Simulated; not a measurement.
# RaSe (zincblende): a single-point run

Wanted: a converged single-point run for RaSe (zincblende), and a check of what comes out. The structure is shown as the input types it.

Method: DFT PBEsol, scalar-relativistic, plane waves, PAW.

**1. The starting structure**

The structure is cubic, space group F-43m (No. 216). Conventional cell: a = 7.414 Å, b = 7.414 Å, c = 7.414 Å, α = 90.00°, β = 90.00°, γ = 90.00°. Around Ra (site symmetry -43m) lie 4 Se at 3.21 Å. Se (site symmetry -43m) has 4 Ra at 3.21 Å as nearest neighbours.

As a file:

```
Ra Se
1.0
     0.00000    3.70701    3.70701
     3.70701    0.00000    3.70701
     3.70701    3.70701    0.00000
Ra Se
1 1
Direct
  0.00000 0.00000 0.00000
  0.25000 0.25000 0.25000
```

**2. The run**

Input file input.yaml:

```yaml
crystal:
  lattice:
    - [0.0, 3.7070114658, 3.7070114658]
    - [3.7070114658, 0.0, 3.7070114658]
    - [3.7070114658, 3.7070114658, 0.0]
  atoms:
    - { symbol: Ra, position: [0.0, 0.0, 0.0] }
    - { symbol: Se, position: [0.25, 0.25, 0.25] }
basis:
  ecutwfc: 600
  ecutrho_ratio: 5
kpoints:
  mp_grid: { grid: [6, 6, 6] }
hamiltonian:
  xc: pbesol
scf:
  occupations: { method: gaussian, width: 0.05 }
  mixing: { algorithm: broyden, beta: 1.5, ndim: 1, preconditioner: none }
  max_iter: 75
output:
  forces: true
  stress: true
```

On the command line:

```bash
> dft run input.yaml --threads 4 --pin off --max-ram 4096MiB --backend cpu --events-out ev --progress --plain --runs-dir out
```

The program printed:

```text
Error: invalid value for `scf.mixing.beta`: must be finite and in (0, 1]; got 1.5
```

Run time: 0.01 s. Hardware: 4 threads of Arm Neoverse V1, shared host; peak memory 0.07 GiB.

**3. What went wrong**

The run ended at the input check. It says: «invalid value for `scf.mixing.beta`: must be finite and in (0, 1]; got 1.5»

The program checks this value's range before starting, and it fails the check.

Fix: set an allowed value.

**4. Results**

| quantity | value |
| --- | --- |
| ending | refused |
| cause | value out of range |

**Reading.** Nothing from this run should be quoted.
